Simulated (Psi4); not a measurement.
# AlGeNH4O (SMILES [NH2][GeH]1[O][AlH]1) at MP2/6-31G(d) (spherical functions)

What is the energy change on altering one bond length of AlGeNH4O at MP2/6-31G* (spherical functions)? 

Program for the calculation: Psi4 1.11.

1 further run of the same task is left out (set aside as unsound or not needed). Runs told in other sessions of the task aren't counted.

### 1 The system as given

The species is AlGeNH4O (8 atoms), meant as a singlet with charge 0. As SMILES, `[NH2][GeH]1[O][AlH]1`. The coordinates come from a PBE0-D4/def2-TZVP relaxation. This is one conformer, not always the lowest.

Bond lengths: N1–Ge2 1.822 Å, Ge2–O3 1.896 Å, Ge2–Al4 2.331 Å, O3–Al4 1.699 Å, N1–H5 1.009 Å, N1–H6 1.008 Å, Ge2–H7 1.543 Å, Al4–H8 1.577 Å. Some angles: N1–Ge2–O3 114.7°, N1–Ge2–Al4 126.9°, O3–Ge2–Al4 46.0°, Ge2–O3–Al4 80.7°, Ge2–Al4–O3 53.4°, N1–Ge2–H7 103.9°, O3–Ge2–H7 108.8°, Al4–Ge2–H7 128.4°, Ge2–N1–H5 116.8°, Ge2–N1–H6 117.5°.

### 2 The energy at MP2/6-31G(d) (spherical functions)

job.json reads:

```json
{
 "schema_name": "qcschema_input",
 "schema_version": 1,
 "molecule": {
  "schema_name": "qcschema_molecule",
  "schema_version": 2,
  "symbols": ["N", "Ge", "O", "Al", "H", "H", "H", "H"],
  "geometry": [-1.89104893, 2.51409164, 0.97207512, 0.45183352, 0.00018897, 1.18466931, 2.22515251, -0.65384524, -1.85854564, 0.81541682, -3.50903244, -1.45338836, -1.25213253, 4.30177255, 1.15632342, -3.17870831, 2.40221985, -0.42726708, 2.33929197, 0.9673508, 3.18494441, 0.66461668, -6.13046052, -2.86406891],
  "molecular_charge": 0,
  "molecular_multiplicity": 1,
  "fix_symmetry": "c1"
 },
 "driver": "energy",
 "model": {
  "method": "mp2",
  "basis": "6-31G*"
 },
 "keywords": {
  "puream": true,
  "e_convergence": 1e-09,
  "d_convergence": 1e-08,
  "scf_type": "pk",
  "num_frozen_docc": 16,
  "mp2_type": "conv"
 }
}
```

The run is started by

```
psi4 --qcschema job.json -n 1 --memory 2200MB
```

stdout:

```text
[...]
  Running in c1 symmetry.
[...]
  Nuclear repulsion =  340.293350484483199
[...]
  Multiplicity = 1
[...]
  Nalpha       = 32
  Nbeta        = 32
[...]
    Number of basis functions: 86
[...]
   @RHF iter   1: -2447.41134044918863   -3.52632e+00   2.75847e-02 ADIIS/DIIS
[...]
   @RHF iter  13: -2448.62732397759055   -2.59206e-11   9.73418e-09 DIIS
[...]
    Orbital Energies [Eh]
    ---------------------
    Doubly Occupied:
       1A   -405.249482     2A    -58.482393     3A    -52.183567
       4A    -46.274586     5A    -46.273501     6A    -46.273094
       7A    -20.512349     8A    -15.537547     9A     -7.211949
      10A     -5.187501    11A     -5.185852    12A     -5.185011
      13A     -4.909114    14A     -3.223807    15A     -3.221695
      16A     -3.221373    17A     -1.643907    18A     -1.641743
      19A     -1.637430    20A     -1.635982    21A     -1.634139
      22A     -1.232496    23A     -1.117713    24A     -0.689097
      25A     -0.647906    26A     -0.566586    27A     -0.531274
      28A     -0.499134    29A     -0.480730    30A     -0.437209
      31A     -0.401396    32A     -0.317952
[...]
  @RHF Final Energy: -2448.62732397759055
   => Energetics <=
    Nuclear Repulsion Energy =            340.2933504844831987
    One-Electron Energy =               -4091.3463239411944414
    Two-Electron Energy =                1302.4256494791206933
    Total Energy =                      -2448.6273239775905495
[...]
 Multipole Moments:
 ------------------------------------------------------------------------------------
     Multipole            Electronic (a.u.)      Nuclear  (a.u.)        Total (a.u.)
 ------------------------------------------------------------------------------------
 L = 1.  Multiply by 2.5417464519 to convert [e a0] to [Debye]
 Dipole X            :          1.2118737           -1.7206821           -0.5088085
 Dipole Y            :         -1.2301388            0.7239704           -0.5061684
 Dipole Z            :          3.8213200           -3.7933523            0.0279677
 Magnitude           :                                                    0.7182442
[...]
	SCS-MP2 Total Energy (a.u.)        : -2449.24921091024498
	SOS-MP2 Total Energy (a.u.)        : -2449.18746501204714
	SCSN-MP2 Total Energy (a.u.)       : -2448.95334232007599
[...]
	SOS-PI-MP2 Total Energy (a.u.)     : -2449.28082185112316
[...]
	MP2 Total Energy (a.u.)            : -2449.27934586756510
[...]
```

The result, in JSON:

```text
{
 "driver": "energy",
 "model": {
  "method": "mp2",
  "basis": "6-31G*"
 },
 "success": true,
 "return_result": -2449.279345867565,
 "properties": {
  "calcinfo_nbasis": 86,
  "calcinfo_nmo": 86,
  "calcinfo_nalpha": 32,
  "calcinfo_nbeta": 32,
  "calcinfo_natom": 8,
  "nuclear_repulsion_energy": 340.2933504844832,
  "return_energy": -2449.279345867565,
  "scf_one_electron_energy": -4091.3463239411944,
  "scf_two_electron_energy": 1302.4256494791207,
  "scf_dipole_moment": [-0.5088084903867771, -0.5061684464277083, 0.02796773121149787],
  "scf_total_energy": -2448.6273239775905,
  "scf_iterations": 13,
  "mp2_same_spin_correlation_energy": -0.18523769459416248,
  "mp2_opposite_spin_correlation_energy": -0.46678419538045535,
  "mp2_singles_energy": 0.0,
  "mp2_doubles_energy": -0.6520218899746179,
  "mp2_correlation_energy": -0.6520218899745487,
  "mp2_total_energy": -2449.279345867565
 }
}
```

It took 4.8 s on 1 thread of Intel Xeon 6975P-C (Granite Rapids), shared host; peak memory 0.42 GiB.

### 3 The distorted shape, same level

algeh4no.xyz reads:

```xyz
8
AlGeH4NO
N     -1.169755     0.857386     0.465649
Ge     0.070045    -0.472914     0.578149
O      1.008445    -0.819014    -1.032251
Al     0.262445    -2.329914    -0.817851
H     -0.662600     2.276400     0.611900
H     -1.851155     0.798186    -0.274851
H      1.068845     0.038886     1.636649
H      0.182645    -3.717114    -1.564351
```

calc.py reads:

```python
import psi4

psi4.set_memory('2200 MB')
psi4.set_num_threads(1)
psi4.set_output_file('run.log', False)

with open('algeh4no.xyz') as f:
    atoms = ''.join(f.readlines()[2:])
mol = psi4.geometry('0 1\n' + atoms + 'symmetry c1\nno_reorient\nno_com')

psi4.set_options({
    'puream': True,
    'e_convergence': 1e-09,
    'd_convergence': 1e-08,
    'scf_type': 'pk',
    'num_frozen_docc': 16,
    'mp2_type': 'conv',
})

e_tot, wfn = psi4.energy("mp2/6-31G*", molecule=mol, return_wfn=True)
print('E =', round(e_tot, 9))
```

The run is started by

```
python calc.py
```

run.log:

```text
[...]
  Running in c1 symmetry.
[...]
  Nuclear repulsion =  337.797256993077610
[...]
  Multiplicity = 1
[...]
  Nalpha       = 32
  Nbeta        = 32
[...]
    Number of basis functions: 86
[...]
   @RHF iter   1: -2447.25410903974216   -3.67234e+00   2.77537e-02 DIIS/ADIIS
[...]
   @RHF iter  14: -2448.52992334307237   -1.59162e-11   6.97962e-09 DIIS
[...]
    Orbital Energies [Eh]
    ---------------------
    Doubly Occupied:
       1A   -405.250907     2A    -58.485279     3A    -52.184962
       4A    -46.275959     5A    -46.274835     6A    -46.274532
       7A    -20.514429     8A    -15.577237     9A     -7.213351
      10A     -5.188874    11A     -5.187288    12A     -5.186287
      13A     -4.911963    14A     -3.226636    15A     -3.224515
      16A     -3.224243    17A     -1.645344    18A     -1.643295
      19A     -1.638609    20A     -1.637259    21A     -1.635557
      22A     -1.234147    23A     -1.074188    24A     -0.687481
      25A     -0.581693    26A     -0.553753    27A     -0.502700
      28A     -0.493866    29A     -0.477072    30A     -0.436863
      31A     -0.400179    32A     -0.316672
[...]
  @RHF Final Energy: -2448.52992334307237
   => Energetics <=
    Nuclear Repulsion Energy =            337.7972569930776103
    One-Electron Energy =               -4086.3344130043733458
    Two-Electron Energy =                1300.0072326682234234
    Total Energy =                      -2448.5299233430723689
[...]
 Multipole Moments:
 ------------------------------------------------------------------------------------
     Multipole            Electronic (a.u.)      Nuclear  (a.u.)        Total (a.u.)
 ------------------------------------------------------------------------------------
 L = 1.  Multiply by 2.5417464519 to convert [e a0] to [Debye]
 Dipole X            :         -8.5315344            8.0695746           -0.4619597
 Dipole Y            :         87.4238350          -88.0162279           -0.5923929
 Dipole Z            :         -6.1869125            6.1975212            0.0106087
 Magnitude           :                                                    0.7512980
[...]
	SCS-MP2 Total Energy (a.u.)        : -2449.16697072519946
	SOS-MP2 Total Energy (a.u.)        : -2449.15237195815871
	SCSN-MP2 Total Energy (a.u.)       : -2448.85981473209813
[...]
	SOS-PI-MP2 Total Energy (a.u.)     : -2449.20025262085755
[...]
	MP2 Total Energy (a.u.)            : -2449.19616825928097
[...]
```

Standard output:

```text
E = -2449.196168259
```

Run time: 4.8 s. Hardware: 1 thread of Intel Xeon 6975P-C (Granite Rapids), shared host; peak memory 0.41 GiB.

### 4 Outcome

At MP2/6-31G* (spherical functions), 16 core orbitals frozen:

| quantity | value |
| --- | --- |
| first shape: total energy | -2449.27935 Eh |
| first shape: HOMO energy (Hartree–Fock orbitals) | -8.65 eV |
| first shape: LUMO energy (Hartree–Fock orbitals) | 1.40 eV |
| first shape: HOMO–LUMO gap (Hartree–Fock orbitals) | 10.06 eV |
| first shape: correlation energy (16 core orbitals frozen) | -652.0 mEh |
| distorted shape: total energy | -2449.19617 Eh |
| distorted shape: HOMO energy (Hartree–Fock orbitals) | -8.62 eV |
| distorted shape: LUMO energy (Hartree–Fock orbitals) | 1.30 eV |
| distorted shape: HOMO–LUMO gap (Hartree–Fock orbitals) | 9.92 eV |
| distorted shape: correlation energy (16 core orbitals frozen) | -666.2 mEh |
| energy change with the N1–H5 bond stretched from 1.009 to 1.514 Å | 2.263 eV |

What this shows: With the N1–H5 bond stretched from 1.009 to 1.514 Å the energy rises by 2.26 eV (52 kcal/mol). The first shape isn't relaxed at this level, so the change isn't measured from a minimum.
